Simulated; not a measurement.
Write a Python script for the program, Python API that makes a geometry optimisation of C2H6Sb, SMILES [CH3][Sb][CH3]. Settings: B3LYP, def2-SVP basis, multiplicity 2, D3BJ dispersion.

```xyz
9

C    -0.7455    0.9537   -0.8763
Sb    1.2660    0.3700   -0.7163
C     0.7530   -1.0073    0.8634
H    -1.3518    0.1343   -1.1483
H    -0.8800    1.7575   -1.7032
H    -1.1325    1.4447    0.0755
H     0.0807   -1.7546    0.5128
H     1.7471   -1.5102    1.2028
H     0.3514   -0.4345    1.7726
```

Script `opt.py`:
```python
# -*- coding: utf-8 -*-
import itertools

import dft as az
from ase import Atoms
from ase.data import atomic_numbers, covalent_radii
import numpy as np


def main():
    atoms = Atoms(["C", "Sb", "C", "H", "H", "H", "H", "H", "H"], positions=[
        (-0.7455, 0.9537, -0.8763),
        (1.266, 0.37, -0.7163),
        (0.753, -1.0073, 0.8634),
        (-1.3518, 0.1343, -1.1483),
        (-0.88, 1.7575, -1.7032),
        (-1.1325, 1.4447, 0.0755),
        (0.0807, -1.7546, 0.5128),
        (1.7471, -1.5102, 1.2028),
        (0.3514, -0.4345, 1.7726),
    ])
    geometry = az.Crystal.molecule_from_ase(atoms)

    setup = (
        geometry.calculation()
        .basis(gaussian="def2-SVP")
        .functional("B3LYP", dispersion="d3bj")
        .spin("collinear", total=1)
    )
    symbols = [site.symbol for site in geometry.cartesian_sites]
    start = np.array([site.position_ang for site in geometry.cartesian_sites], dtype=float)
    def progress(event):
        if event["event"] == "relax_step":
            row = event["data"]
            print(f"step {row['step']:3d}  E = {row['lagrangian_ev']:.6f} eV  largest force component {row['allowed_force_max_ev_ang']:.4f} eV/A")


    data = setup.relax(force_tolerance=0.01).session().plan().execute(on_event=progress).report
    end = np.array(data["positions_ang"])

    for key in ("converged", "free_energy_ev", "reference_energy_ev", "n_frozen", "n_occupied", "n_virtual"):
        print(f"{key:22s} {data[key]}")

    radius = [covalent_radii[atomic_numbers[s]] for s in symbols]
    span = lambda where, i, j: np.linalg.norm(where[i] - where[j])
    bonded = [(i, j) for i, j in itertools.combinations(range(len(symbols)), 2) if min(span(start, i, j), span(end, i, j)) < 1.2 * (radius[i] + radius[j])]
    print("pair        before    after (A)")
    for i, j in bonded:
        print(f"{symbols[i]}{i}-{symbols[j]}{j}".ljust(10), f"{span(start, i, j):8.4f} {span(end, i, j):8.4f}")

    charges = data["charge_distribution"]
    print("dipole moment", round(4.803205 * float(np.linalg.norm(charges["dipole_moment_e_ang"])), 3), "D")
    print("Mulliken:", [(s, round(q, 3)) for s, q in zip(symbols, charges["mulliken_charges_e"])])
    with open("c2h6sb_opt.xyz", "w") as handle:
        handle.write(f"{len(symbols)}\nrelaxed C2H6Sb\n")
        handle.writelines(f"{s:2s} {x:11.6f} {y:11.6f} {z:11.6f}\n" for s, (x, y, z) in zip(symbols, end))


if __name__ == "__main__":
    main()
```

`python opt.py` gives:
```text
step   1  E = -8709.542564 eV  largest force component 3.6732 eV/A
step   2  E = -8709.794703 eV  largest force component 0.6632 eV/A
step   3  E = -8709.865329 eV  largest force component 0.3885 eV/A
step   4  E = -8709.881473 eV  largest force component 0.0914 eV/A
step   5  E = -8709.882744 eV  largest force component 0.0339 eV/A
step   6  E = -8709.883204 eV  largest force component 0.0315 eV/A
step   7  E = -8709.883378 eV  largest force component 0.0011 eV/A
converged              True
free_energy_ev         -8709.883598134078
reference_energy_ev    -8709.564184391109
n_frozen               0
n_occupied             [21, 20]
n_virtual              [63, 64]
pair        before    after (A)
C0-Sb1       2.1006   2.1984
C0-H3        1.0550   1.1007
C0-H4        1.1610   1.0993
C0-H5        1.1388   1.1007
Sb1-C2       2.1577   2.1984
C2-H6        1.0646   1.1007
C2-H7        1.1646   1.0993
C2-H8        1.1472   1.1007
dipole moment 0.594 D
Mulliken: [('C', -0.263), ('Sb', 0.23), ('C', -0.263), ('H', 0.05), ('H', 0.048), ('H', 0.05), ('H', 0.05), ('H', 0.048), ('H', 0.05)]
```

It writes `c2h6sb_opt.xyz`:
```text
9
relaxed C2H6Sb
C    -0.795434    1.020317   -0.915735
Sb    1.298043    0.381148   -0.710954
C     0.822641   -1.028313    0.907862
H    -1.423676    0.152455   -1.167978
H    -0.883067    1.775407   -1.709810
H    -1.145288    1.450066    0.035268
H     0.099737   -1.775532    0.546514
H     1.736338   -1.539294    1.243205
H     0.379107   -0.482654    1.754627
```

What to keep in mind:
- Total energies depend on the basis set; only differences at equal settings carry meaning.
- The end point is the stationary point reached from this start; no frequency run checks that it is a minimum, and the basis set is modest.
- def2 sets replace the cores of elements past krypton by effective core potentials.
- The species is open-shell (spin multiplicity 2).
- Total less reference energy is the dispersion correction.
- b3lyp holds the VWN-RPA fit, as in Gaussian; the form of ORCA and Turbomole is b3lyp5.
- Wall time of the script: 41 s on 1 thread of Arm Neoverse V2, on a shared host, peak memory 0.3 GiB.

(A comment or docstring line of the script was reworded after the run, the code is as it ran; lines on the test bed's own set-up are left out of the output.)
